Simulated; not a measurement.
# BClH₂SSi with the probe Na+: a probe moved round a molecule, part 2 of 2

How does the energy of BClH₂SSi (SMILES B[Si](=S)Cl) with the probe Na+ change over two coordinates at once? A grid of runs gives the map.

RKS PBE-D4/def2-SVP.

### 5 Point (1.26 Å, −1.89 Å)

File input.yaml:

```yaml
crystal:
  periodic: [false, false, false]
  atoms:
    - { symbol: B, position_ang: [0.85471, 1.735, 4.9e-05] }
    - { symbol: Si, position_ang: [-0.03175, -0.024277, -0.000154] }
    - { symbol: S, position_ang: [1.272708, -1.504822, 5.1e-05] }
    - { symbol: Cl, position_ang: [-2.095668, -0.205901, 5.3e-05] }
    - { symbol: H, position_ang: [1.193954, 2.23312, 1.053361] }
    - { symbol: H, position_ang: [1.195565, 2.232877, -1.052847] }
    - { symbol: Na, position_ang: [1.26, -1.89, 3.35] }
total_charge: 1
basis:
  gaussian: { orbitals: def2-SVP }
hamiltonian:
  xc: pbe
  dispersion: d4
output:
  forces: true
```

Launch:

```
$ dft run input.yaml --threads 1 --pin off --max-ram 2560MiB --backend cpu --events-out ev --progress --plain --runs-dir out
```

Output:

```text
Warning: RAYON_NUM_THREADS=1 ignored (pool sized by the plan → 1); use --threads N
Engine: dft, aarch64-unknown-linux-gnu
Functional definition: PBE
  parameter kappa = 0.804
  parameter beta = 0.06672455060314922
  exchange = pbe_x(kappa = kappa, mu = beta*pi^2/3)
  correlation = pbe_c(beta = beta)
1041 factors; their error is unknown
mean field evaluation 1: about -36321.8853 eV, gradient 3.5e1 eV
mean field evaluation 2: about -36320.5452 eV, gradient 4.0e1 eV
mean field evaluation 4: about -36326.1493 eV, gradient 3.8e0 eV
mean field evaluation 8: about -36326.2020 eV, gradient 1.3e-1 eV
mean field evaluation 16: about -36326.1000 eV, gradient 1.1e-4 eV
mean field -36326.10001746 eV, -1334.9595529268 hartree, gradient 1.2e-5 eV, S^2 0.000000; 0 other end points of the search recorded, 0 dependent functions left out
the calculation of the forces begins
reference -36326.10008145 eV, -1334.9595552781 hartree; 32, 32 occupied and 61, 61 virtual orbitals, 1041 factors
Total energy: -36326.39625459 eV, -1334.9704394403 hartree
Atom 0 at     0.854710     1.735000     0.000049 Å, force     0.050810     0.174478    -0.044116 eV/Å
Atom 1 at    -0.031750    -0.024277    -0.000154 Å, force    -0.783497     0.488984    -0.125018 eV/Å
Atom 2 at     1.272708    -1.504822     0.000051 Å, force     0.362194    -0.589971     0.494047 eV/Å
Atom 3 at    -2.095668    -0.205901     0.000053 Å, force     0.391754    -0.014198     0.031121 eV/Å
Atom 4 at     1.193954     2.233120     1.053361 Å, force    -0.020446    -0.007558     0.003545 eV/Å
Atom 5 at     1.195565     2.232877    -1.052847 Å, force    -0.023389    -0.041006     0.032748 eV/Å
Atom 6 at     1.260000    -1.890000     3.350000 Å, force     0.022574    -0.010730    -0.392327 eV/Å
Dipole moment:     0.791797    -0.537726     2.293791 e Å
```

Run time: 3.2 s. Hardware: 1 thread of Arm Neoverse V2, shared host; peak memory 0.13 GiB.

That is −0.74 eV from the zero.

### 6 The run at (1.89 Å, −1.26 Å)

input.yaml, as its differences from that of step 5:

```diff
@@ -9,3 +9,3 @@
     - { symbol: H, position_ang: [1.195565, 2.232877, -1.052847] }
-    - { symbol: Na, position_ang: [1.26, -1.89, 3.35] }
+    - { symbol: Na, position_ang: [1.89, -1.26, 3.35] }
 total_charge: 1
```

Launch:

```
$ dft run input.yaml --threads 1 --pin off --max-ram 2560MiB --backend cpu --events-out ev --progress --plain --runs-dir out
```

Output:

```text
Warning: RAYON_NUM_THREADS=1 ignored (pool sized by the plan → 1); use --threads N
[... 6 set-up lines as earlier in the session ...]
1041 factors; their error is unknown
mean field evaluation 1: about -36321.8738 eV, gradient 3.5e1 eV
mean field evaluation 2: about -36320.6008 eV, gradient 4.0e1 eV
mean field evaluation 4: about -36326.1195 eV, gradient 3.7e0 eV
mean field evaluation 8: about -36326.1683 eV, gradient 1.4e-1 eV
mean field evaluation 16: about -36326.0664 eV, gradient 1.5e-4 eV
mean field -36326.06638652 eV, -1334.9583170124 hartree, gradient 3.3e-5 eV, S^2 0.000000; 0 other end points of the search recorded, 0 dependent functions left out
the calculation of the forces begins
reference -36326.06644874 eV, -1334.9583192990 hartree; 32, 32 occupied and 61, 61 virtual orbitals, 1041 factors
Total energy: -36326.36740333 eV, -1334.9693791762 hartree
Atom 0 at     0.854710     1.735000     0.000049 Å, force     0.016710     0.128772    -0.055844 eV/Å
Atom 1 at    -0.031750    -0.024277    -0.000154 Å, force    -0.874702     0.465718    -0.092666 eV/Å
Atom 2 at     1.272708    -1.504822     0.000051 Å, force     0.448435    -0.496299     0.503726 eV/Å
Atom 3 at    -2.095668    -0.205901     0.000053 Å, force     0.458665    -0.003969    -0.007641 eV/Å
Atom 4 at     1.193954     2.233120     1.053361 Å, force     0.017718     0.003027     0.021490 eV/Å
Atom 5 at     1.195565     2.232877    -1.052847 Å, force    -0.026373    -0.030036     0.042266 eV/Å
Atom 6 at     1.890000    -1.260000     3.350000 Å, force    -0.040452    -0.067214    -0.411330 eV/Å
Dipole moment:     1.214265    -0.134680     2.290966 e Å
```

Run time: 3 s. Hardware: 1 thread of Arm Neoverse V2, shared host; peak memory 0.13 GiB.

That is −0.71 eV from the zero.

### 7 The map

143 points were computed. Energies in eV, from molecule and probe far apart, each relaxed in its own basis (no counterpoise correction):

```
y of the probe's Na atom (Å) ↓, x of the probe's Na atom (Å) →  −3.15  −2.52  −1.89  −1.26  −0.63   0.00   0.63   1.26   1.89   2.52   3.15
                                                          3.78   0.02   0.01  −0.01  −0.03  −0.07  −0.11  −0.15  −0.17  −0.17  −0.14  −0.11
                                                          3.15  −0.03  −0.04  −0.06  −0.08  −0.13  −0.18  −0.22  −0.23  −0.23  −0.20  −0.15
                                                          2.52  −0.09  −0.11  −0.12  −0.15  −0.19  −0.23  −0.25  −0.25  −0.28  −0.26  −0.20
                                                          1.89  −0.16  −0.19  −0.20  −0.21  −0.24  −0.27  −0.29  −0.29  −0.33  −0.31  −0.25
                                                          1.26  −0.24  −0.27  −0.27  −0.27  −0.28  −0.31  −0.35  −0.38  −0.40  −0.36  −0.30
                                                          0.63  −0.31  −0.34  −0.34  −0.32  −0.32  −0.35  −0.40  −0.46  −0.47  −0.43  −0.36
                                                          0.00  −0.35  −0.38  −0.39  −0.38  −0.37  −0.40  −0.47  −0.54  −0.55  −0.52  −0.44
                                                         −0.63  −0.36  −0.41  −0.43  −0.44  −0.46  −0.49  −0.55  −0.62  −0.64  −0.60  −0.50
                                                         −1.26  −0.35  −0.41  −0.45  −0.48  −0.53  −0.59  −0.65  −0.70  −0.71  −0.65  −0.54
                                                         −1.89  −0.32  −0.38  −0.43  −0.49  −0.56  −0.64  −0.70  −0.74  −0.72  −0.65  −0.54
                                                         −2.52  −0.27  −0.32  −0.39  −0.46  −0.54  −0.62  −0.68  −0.71  −0.68  −0.61  −0.50
                                                         −3.15  −0.21  −0.26  −0.33  −0.40  −0.48  −0.55  −0.61  −0.62  −0.59  −0.53  −0.44
                                                         −3.78  −0.17  −0.21  −0.26  −0.32  −0.39  −0.45  −0.50  −0.51  −0.48  −0.43  −0.36
```

On the same grid, charge on the probe (e):

| y of the probe's Na atom (Å) ↓, x of the probe's Na atom (Å) → | −3.15 | −2.52 | −1.89 | −1.26 | −0.63 | 0.00 | 0.63 | 1.26 | 1.89 | 2.52 | 3.15 |
| --- | --- | --- | --- | --- | --- | --- | --- | --- | --- | --- | --- |
| 3.78 | 0.987 | 0.983 | 0.977 | 0.969 | 0.957 | 0.943 | 0.933 | 0.931 | 0.938 | 0.951 | 0.967 |
| 3.15 | 0.976 | 0.970 | 0.963 | 0.952 | 0.936 | 0.917 | 0.907 | 0.908 | 0.916 | 0.932 | 0.953 |
| 2.52 | 0.961 | 0.952 | 0.943 | 0.931 | 0.913 | 0.894 | 0.886 | 0.889 | 0.897 | 0.914 | 0.940 |
| 1.89 | 0.942 | 0.930 | 0.921 | 0.909 | 0.892 | 0.874 | 0.866 | 0.868 | 0.878 | 0.899 | 0.929 |
| 1.26 | 0.923 | 0.909 | 0.898 | 0.888 | 0.875 | 0.859 | 0.848 | 0.847 | 0.861 | 0.887 | 0.920 |
| 0.63 | 0.908 | 0.892 | 0.880 | 0.871 | 0.862 | 0.850 | 0.838 | 0.836 | 0.850 | 0.877 | 0.909 |
| 0.00 | 0.900 | 0.882 | 0.869 | 0.859 | 0.852 | 0.844 | 0.833 | 0.829 | 0.841 | 0.867 | 0.899 |
| −0.63 | 0.902 | 0.883 | 0.867 | 0.854 | 0.845 | 0.835 | 0.825 | 0.822 | 0.834 | 0.859 | 0.891 |
| −1.26 | 0.912 | 0.893 | 0.875 | 0.858 | 0.843 | 0.830 | 0.820 | 0.820 | 0.833 | 0.859 | 0.890 |
| −1.89 | 0.929 | 0.911 | 0.893 | 0.873 | 0.854 | 0.837 | 0.828 | 0.829 | 0.843 | 0.868 | 0.898 |
| −2.52 | 0.947 | 0.933 | 0.916 | 0.896 | 0.876 | 0.859 | 0.849 | 0.851 | 0.864 | 0.886 | 0.914 |
| −3.15 | 0.965 | 0.953 | 0.939 | 0.922 | 0.903 | 0.887 | 0.879 | 0.880 | 0.891 | 0.911 | 0.934 |
| −3.78 | 0.979 | 0.970 | 0.959 | 0.946 | 0.931 | 0.918 | 0.911 | 0.912 | 0.921 | 0.936 | 0.954 |

The largest force on an atom (eV/Å) at each point:

```
y of the probe's Na atom (Å) ↓, x of the probe's Na atom (Å) →  −3.15  −2.52  −1.89  −1.26  −0.63  0.00  0.63  1.26  1.89  2.52  3.15
                                                          3.78   0.32   0.28   0.22   0.25   0.33  0.42  0.47  0.49  0.46  0.44  0.42
                                                          3.15   0.43   0.39   0.31   0.25   0.36  0.45  0.53  0.55  0.53  0.51  0.48
                                                          2.52   0.58   0.54   0.44   0.34   0.35  0.43  0.54  0.59  0.59  0.58  0.55
                                                          1.89   0.75   0.71   0.60   0.47   0.41  0.48  0.60  0.66  0.67  0.65  0.61
                                                          1.26   0.91   0.89   0.77   0.60   0.49  0.56  0.68  0.74  0.75  0.73  0.68
                                                          0.63   1.04   1.03   0.91   0.72   0.63  0.72  0.78  0.82  0.83  0.81  0.75
                                                          0.00   1.11   1.11   0.99   0.81   0.77  0.88  0.92  0.91  0.92  0.88  0.81
                                                         −0.63   1.10   1.09   0.96   0.76   0.67  0.83  0.98  0.99  0.98  0.93  0.84
                                                         −1.26   1.01   0.98   0.84   0.63   0.52  0.68  0.90  0.99  1.00  0.94  0.85
                                                         −1.89   0.87   0.82   0.69   0.50   0.59  0.72  0.82  0.93  0.95  0.90  0.80
                                                         −2.52   0.70   0.65   0.52   0.47   0.61  0.75  0.84  0.89  0.89  0.83  0.72
                                                         −3.15   0.55   0.49   0.39   0.46   0.59  0.70  0.79  0.82  0.80  0.74  0.63
                                                         −3.78   0.43   0.37   0.31   0.42   0.52  0.61  0.68  0.70  0.68  0.61  0.53
```

### 8 Summary of results

This closing draws on all 2 parts.

| quantity | value |
| --- | --- |
| lowest point | (1.26 Å, −1.89 Å) [nearest 1 S at 3.37 Å], −0.74 eV |
| highest computed point | (−3.15 Å, 3.78 Å), 0.75 eV above the lowest |
| charge on the probe (e) | 0.820 at (0.63 Å, −1.26 Å) to 0.987 at (−3.15 Å, 3.78 Å); 0.829 at the lowest point |
| largest force on an atom (eV/Å) | 0.22 at (−1.89 Å, 3.78 Å) to 1.11 at (−3.15 Å, 0.00 Å); 0.93 at the lowest point |
| time for the whole task | 11 min on 1 thread, shared host |

**Reading.** The lowest computed point is at (1.26 Å, −1.89 Å) [nearest 1 S at 3.37 Å], −0.74 eV from molecule and probe far apart, each relaxed in its own basis (no counterpoise correction). The grid is coarse, so the lowest point of the scanned range may lie between grid points; coordinates that were held can hide deeper minima. No other kind of well shows on this grid. The highest computed point, (−3.15 Å, 3.78 Å), lies 0.75 eV above the lowest. Near the minimum the curvatures are about 0.098 and 0.2 eV/Å² along the soft and the stiff direction. No counterpoise correction was made, so wells between separate parts tend to come out somewhat too deep.
